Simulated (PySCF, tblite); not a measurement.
**C₄H₆B₂BrCl: geometry, infrared bands and NMR shifts**

Wanted: the infrared bands and NMR shifts of C₄H₆B₂BrCl (`BCCC#CB(Cl)Br`), by calculation.

Computed with tblite 0.8.0 and PySCF 2.14.0, with density-fitted response routines of our own, on a single molecule in the gas phase. Atoms count from 0, in the outputs and in this text.

## Step 1: The molecule as given

14 atoms, charge 0, multiplicity 1; geometry from: force field or distance geometry start.

Bonds of the start (Å): B0–C1 1.58, C1–C2 1.53, C2–C3 1.45, C3–C4 1.21, C4–B5 1.53, B5–Cl6 1.85, B5–Br7 2.00, B0–H8 1.18, B0–H9 1.19, C1–H10 1.12, C1–H11 1.12, C2–H12 1.11, C2–H13 1.11.

## Step 2: Relaxing the molecule with GFN2-xTB

Job settings and geometry (Å):

```
{"job": {"kind": "relax", "xc": "GFN2-xTB", "basis": "xTB"}, "charge": 0, "multiplicity": 1}
B     -2.905200    -0.017800    -0.077600
C     -1.410100    -0.308200     0.328300
C     -0.426400     0.550000    -0.463600
C      0.947400     0.274000    -0.082800
C      2.083700     0.028100     0.256600
B      3.524600    -0.273600     0.659700
Cl     4.908000     0.769900     0.013300
Br     3.906900    -1.689400     2.022600
H     -3.359100     1.065200     0.064200
H     -3.593600    -0.879000    -0.513300
H     -1.294700    -0.105100     1.421900
H     -1.197100    -1.391800     0.157800
H     -0.550500     0.347000    -1.543300
H     -0.634600     1.630200    -0.285900
```

Launch:

```sh
OMP_NUM_THREADS=1 python probes_run.py task.json out
```

The driver reads the jobs from task.json and runs them one after another.

The program printed:

```text
step      E/eV     max force
  0    -617.92195    1.838
  1    -618.03502    1.965
  2    -618.13047    1.953
  3    -618.20316    0.608
  4    -618.21664    0.319
  5    -618.22344    0.222
  6    -618.22687    0.197
  7    -618.22962    0.122
  8    -618.23150    0.099
  9    -618.23311    0.091
 10    -618.23397    0.074
 11    -618.23468    0.069
 12    -618.23566    0.107
 13    -618.23693    0.122
 14    -618.23799    0.092
 15    -618.23863    0.079
 16    -618.23913    0.070
 17    -618.23987    0.099
 18    -618.24104    0.123
 19    -618.24254    0.127
 20    -618.24403    0.097
 21    -618.24547    0.111
 22    -618.24710    0.137
 23    -618.24896    0.118
 24    -618.25081    0.130
 25    -618.25251    0.116
 26    -618.25428    0.154
 27    -618.25659    0.166
 28    -618.25967    0.188
 29    -618.26306    0.198
 30    -618.26609    0.178
 31    -618.26711    0.396
 32    -618.27266    0.301
 33    -618.27720    0.150
 34    -618.28265    0.219
 35    -618.28607    0.183
 36    -618.28840    0.286
 37    -618.29111    0.127
 38    -618.29287    0.086
 39    -618.29449    0.071
 40    -618.29549    0.075
 41    -618.29659    0.080
 42    -618.29766    0.069
 43    -618.29843    0.069
 44    -618.29886    0.065
 45    -618.29915    0.056
 46    -618.29950    0.044
 47    -618.30014    0.045
 48    -618.30076    0.060
 49    -618.30123    0.057
 50    -618.30161    0.051
 51    -618.30207    0.060
 52    -618.30266    0.056
 53    -618.30324    0.043
 54    -618.30359    0.036
 55    -618.30376    0.039
 56    -618.30388    0.031
 57    -618.30402    0.025
 58    -618.30420    0.024
 59    -618.30434    0.027
 60    -618.30441    0.025
 61    -618.30445    0.018
 62    -618.30449    0.014
 63    -618.30452    0.011
 64    -618.30454    0.011
 65    -618.30455    0.010
```

Relaxation path: (not every step is listed)

```
step  energy from step 0 (eV)  largest force (eV/Å)
   0                   0.0000                1.8378
   1                  -0.1131                1.9647
   2                  -0.2085                1.9532
   3                  -0.2812                0.6078
   4                  -0.2947                0.3188
   5                  -0.3015                0.2222
   6                  -0.3049                0.1970
   7                  -0.3077                0.1215
   8                  -0.3095                0.0991
  13                  -0.3150                0.1216
  18                  -0.3191                0.1227
  23                  -0.3270                0.1178
  28                  -0.3377                0.1879
  33                  -0.3552                0.1501
  38                  -0.3709                0.0863
  43                  -0.3765                0.0690
  48                  -0.3788                0.0595
  53                  -0.3813                0.0434
  58                  -0.3822                0.0244
  60                  -0.3825                0.0252
  61                  -0.3825                0.0184
  62                  -0.3825                0.0136
  63                  -0.3826                0.0110
  64                  -0.3826                0.0112
  65                  -0.3826                0.0100
```

Close pairs (by a distance rule), those that changed most:

```
  bond  before (Å)  after (Å)  change (Å)
B5–Cl6       1.849      1.727      -0.123
B5–Br7       2.002      1.893      -0.109
 C4–B5       1.526      1.494      -0.032
C1–H11       1.117      1.094      -0.023
C1–H10       1.118      1.096      -0.022
C2–H13       1.114      1.094      -0.020
 B0–H9       1.185      1.168      -0.017
 B0–H8       1.183      1.169      -0.014
```

The next job starts from the end point, and lists it.

## Step 3: Harmonic vibrations with GFN2-xTB

Job settings and geometry (Å):

```
{"job": {"kind": "ir", "xc": "GFN2-xTB", "basis": "xTB"}, "charge": 0, "multiplicity": 1}
B     -2.910863    -0.053770    -0.033205
C     -1.389546    -0.350672     0.195371
C     -0.398855     0.633132    -0.448327
C      0.961485     0.344035    -0.073814
C      2.089094     0.075379     0.275320
B      3.479464    -0.249123     0.715911
Cl     4.832994     0.631321     0.103523
Br     3.763856    -1.638634     1.970195
H     -3.266557     0.911656    -0.588244
H     -3.697425    -0.812536     0.379843
H     -1.208665    -0.372766     1.276038
H     -1.146724    -1.364514    -0.137187
H     -0.479642     0.589133    -1.538279
H     -0.629294     1.656889    -0.139223
```

The program printed:

```text
mode    cm-1     km/mol
  1      11.8      0.03
  2      37.2      1.08
  3      54.9      0.40
  4     116.1      0.16
  5     121.7      0.49
  6     157.5      3.14
  7     181.5      3.20
  8     287.1      2.39
  9     328.7      7.10
 10     336.2      7.76
 11     411.3      3.99
 12     447.8     53.54
 13     490.6      0.45
 14     560.5      3.47
 15     731.6     99.08
 16     777.8     19.23
 17     808.8    105.96
 18     888.2    171.75
 19     898.7    109.43
 20     966.4     19.92
 21    1076.3      5.28
 22    1087.8     11.55
 23    1192.9     53.11
 24    1214.6     84.39
 25    1224.5      2.64
 26    1247.1      2.15
 27    1327.7     34.58
 28    1427.6      6.20
 29    1442.2     28.14
 30    2291.6    516.69
 31    2646.0    111.86
 32    2683.6    121.32
 33    2932.6      7.65
 34    2948.1     23.00
 35    2960.0      9.12
 36    2970.1     32.73
```

The strongest bands and the atoms that carry them (share of the mass-weighted mode):

```
cm⁻¹  km/mol                                 atoms
 732    99.1                               B5 85 %
 809   106.0  H9 17 %, H13 15 %, H12 14 %, H8 14 %
 888   171.8                      B5 44 %, C2 30 %
 899   109.4    H8 17 %, B0 17 %, C2 11 %, H9 10 %
1215    84.4  B5 23 %, H13 22 %, H12 16 %, C4 14 %
2292   516.7                      C3 52 %, C4 47 %
2646   111.9                      H8 60 %, H9 36 %
2684   121.3             H9 56 %, H8 33 %, B0 11 %
```

## Step 4: NMR shieldings: PBE0/pcSseg-1

Settings changed since step 3:

```diff
@@ -1,2 +1,2 @@
-{"job": {"kind": "ir", "xc": "GFN2-xTB", "basis": "xTB"}, "charge": 0, "multiplicity": 1}
+{"job": {"kind": "nmr", "xc": "PBE0", "basis": "pcSseg-1"}, "charge": 0, "multiplicity": 1}
 B     -2.910863    -0.053770    -0.033205
```

With the program's defaults for keys left out, this is: GIAO PBE0/pcSseg-1 NMR shielding, non-relativistic, gas phase.

The program printed:

```text
coarse grid: 59560 points
cycle   1  E = -3239.0110076511  dE = -2.540e-01  |g| = 7.881e-01  |ddm| = 4.131e+00
cycle   2  E = -3239.0141018556  dE = -3.094e-03  |g| = 5.354e-01  |ddm| = 9.072e-01
cycle   3  E = -3239.0584997686  dE = -4.440e-02  |g| = 1.591e-01  |ddm| = 5.166e-01
cycle   4  E = -3239.0629332309  dE = -4.433e-03  |g| = 7.952e-02  |ddm| = 1.527e-01
cycle   5  E = -3239.0644029124  dE = -1.470e-03  |g| = 1.928e-02  |ddm| = 7.150e-02
cycle   6  E = -3239.0644990695  dE = -9.616e-05  |g| = 3.158e-03  |ddm| = 2.236e-02
cycle   7  E = -3239.0645013316  dE = -2.262e-06  |g| = 1.003e-03  |ddm| = 5.112e-03
final grid: 124304 points
cycle   8  E = -3239.0645257319  dE =  1.486e-07  |g| = 1.348e-03  |ddm| = 4.014e-03
cycle   9  E = -3239.0645253923  dE =  3.396e-07  |g| = 1.819e-03  |ddm| = 4.254e-03
cycle  10  E = -3239.0645261996  dE = -8.072e-07  |g| = 1.571e-04  |ddm| = 2.347e-03
cycle  11  E = -3239.0645262051  dE = -5.502e-09  |g| = 5.063e-05  |ddm| = 1.455e-04
cycle  12  E = -3239.0645262057  dE = -6.480e-10  |g| = 8.976e-06  |ddm| = 5.150e-05
converged SCF energy = -3239.0645262057

GIAO shielding tensors (ppm)
atom      isotropic    diamagn.    paramagn.     s11        s22        s33       span
  0 B        8.186     190.528    -182.342    -70.265    -32.286    127.110    197.374
  1 C      149.932     251.403    -101.471    119.415    162.329    168.052     48.637
  2 C      164.782     253.065     -88.283    147.787    165.283    181.275     33.488
  3 C       50.468     267.267    -216.800    -24.564    -12.426    188.392    212.956
  4 C       93.630     260.659    -167.028      5.508      8.264    267.119    261.612
  5 B       53.184     194.273    -141.089     25.704     38.406     95.442     69.738
  6 Cl     642.369    1145.296    -502.927    322.963    709.399    894.745    571.781
  7 Br    2055.952    3122.970   -1067.018   1356.412   2383.353   2428.089   1071.677
  8 H       23.757      28.527      -4.771     14.967     27.727     28.576     13.609
  9 H       23.656      28.409      -4.753     15.963     27.324     27.681     11.719
 10 H       29.769      31.291      -1.521     25.574     29.489     34.245      8.671
 11 H       29.378      31.355      -1.977     25.369     28.793     33.971      8.602
 12 H       28.852      30.477      -1.626     24.108     27.816     34.631     10.523
 13 H       28.766      30.479      -1.713     23.834     27.716     34.748     10.914
```

Wall time 74 s (1 thread of Arm Neoverse N1, shared host); peak memory 0.9 GiB.

The references, computed at this level on geometries of the same kind, shield at (ppm): ¹H TMS 31.72, ¹³C TMS 186.9, ¹¹B BF3·OEt2 100.1, ³⁵Cl HCl 950, ⁷⁹Br HBr 2622. Their shielding less the atom's gives the shift. The references are single molecules in the gas phase. Atoms listed in one row are averaged.

```
   atoms                         environment  σ (ppm)  δ (ppm)  δ scaled to CDCl3
      C3                       alkyne carbon     50.5    136.5              131.3
      C4                       alkyne carbon     93.6     93.3               89.1
      C1                 sp3 CH2 bonded to B    149.9     37.0               34.2
      C2                 propargylic sp3 CH2    164.8     22.1               19.7
  H8, H9     hydrogen on a boron bonded to C    23.71     8.01                  –
H12, H13   hydrogen on a propargylic sp3 CH2    28.81     2.91               2.85
H10, H11  hydrogen on an sp3 CH2 bonded to B    29.57     2.14               2.13
      B0              boron bonded to C, 2 H      8.2     91.9                  –
      B5           boron bonded to C, Br, Cl     53.2     46.9                  –
     Cl6                chlorine bonded to B      642      307                  –
     Br7                 bromine bonded to B     2056      566                  –
```

The scaled column applies a straight-line fit of computed shieldings to shifts measured in CDCl3, with any fitted terms for Cl, Br or S neighbours (root-mean-square error 0.16 ppm for H, 1.9 ppm for C).

Charges from the same density, by scheme (e):

```
atoms  Mulliken    IAO  Hirshfeld  ESP fit
   B0      0.21   0.08       0.18     0.45
   C1     -0.47  -0.40      -0.13    -0.16
   C2     -0.19  -0.27      -0.05     0.26
   C3     -0.06   0.05       0.01    -0.15
   C4     -0.26  -0.20      -0.16    -0.17
   B5      0.48   0.05       0.13     0.20
  Cl6     -0.16  -0.03      -0.06    -0.09
  Br7     -0.19   0.01      -0.05    -0.08
```

Mayer bond orders: B0–C1 1.00, C1–C2 1.03, C2–C3 1.16, C3–C4 2.55, C4–B5 1.12, B5–Cl6 1.14, B5–Br7 1.09.

The fields below are evaluated on a grid from the run's orbitals.

Frontier orbitals at PBE0/pcSseg-1, with the share of their density that lies nearest to each atom:

```
orbital  energy (eV)                           lies on
   HOMO        -7.86  C3, C4 about 29 % each; Br7 23 %
   LUMO        -2.12          B5 36 %; C3 17 %; B0 8 %
```

ELF in a plane through or near 10 of the atoms.

Ten even steps from ' ' (0.00) to '@' (1.00):
```
                                                        
                                                        
                                                        
          ..                                            
        ::====::                                        
    ..--##%%%%++    --::..  ::::..    ==##==            
    --**%%##%%++  ::++**==::++**--  ..@@@@@@::          
  ..++%%::++##++  ++####****--**==  ==@@@@@@**          
  ..**%%++::%%++****++==--@@==--++..++@@@@@@++          
  ..++%%%%####..##====##::%%++@@####++++@@##..          
    ::----==::%%++##==%%##==--**::%%::@@++++..          
          ::**--==****##**..::++::##**--@@@@**          
      ::****==**++  ..--..  --##**----@@@@@@@@..        
    ::**%%--**::##::        ..====....@@@@@@@@          
    ::**%%::**--%%++          ....    ##@@@@**          
    ..==####--**%%**..                  --::            
      ::==**######++                                    
        ..--======..                                    
                                                        
                                                        
```
The map spans 14.7 Å across and 9.2 Å up, centred on the molecule. Atoms in the plane (x, y in Å): B0 (2.9, -0.3), C1 (1.4, -0.5), C2 (0.5, 0.8), C3 (-0.9, 0.5), C4 (-2.1, 0.2), B5 (-3.5, -0.2), Cl6 (-4.8, 1.0), Br7 (-4.0, -2.0), H8 (3.4, 0.8), H9 (3.6, -1.2).

On the surface of density 0.002 e/bohr³ the electrostatic potential runs from -0.55 V near C4 to 1.77 V near B0.

## Step 5: Results

```
                                                              quantity                        value
                             strongest single infrared mode (GFN2-xTB)        2292 cm⁻¹, 517 km/mol
                                          zero-point energy (GFN2-xTB)                56.2 kcal/mol
                                ¹³C shifts against TMS (PBE0/pcSseg-1)  136.5, 93.3, 37.0, 22.1 ppm
¹H shifts against TMS (PBE0/pcSseg-1, means over atoms taken as alike)         8.01, 2.91, 2.14 ppm
                           ¹¹B shifts against BF3·OEt2 (PBE0/pcSseg-1)               91.9, 46.9 ppm
                               ³⁵Cl shifts against HCl (PBE0/pcSseg-1)                      307 ppm
                               ⁷⁹Br shifts against HBr (PBE0/pcSseg-1)                      566 ppm
                                 surface potential, least and greatest           -0.55 V and 1.77 V
```

What this shows: Relaxing lowered the energy by 0.383 eV in 65 steps; the close pair that moved most is B5–Cl6, from 1.849 to 1.727 Å. All 36 modes are real, so the xTB geometry is a minimum. The strongest single mode, at 2292 cm⁻¹, moves mainly C3 and C4. GFN2-xTB is a fitted tight-binding method: band positions and strengths are rough. Its intensities can rank the bands wrongly. At PBE0/pcSseg-1: Shielding is most anisotropic at Br7 (span 1072 ppm, paramagnetic term -1067 ppm). By nearest atom (PBE0/pcSseg-1), the HOMO sits on C3, C4 about 29 % each; Br7 23 % and the LUMO on B5 36 %; C3 17 %. Spin-orbit coupling is left out, which matters for shieldings and couplings at and beside the heavy atoms.
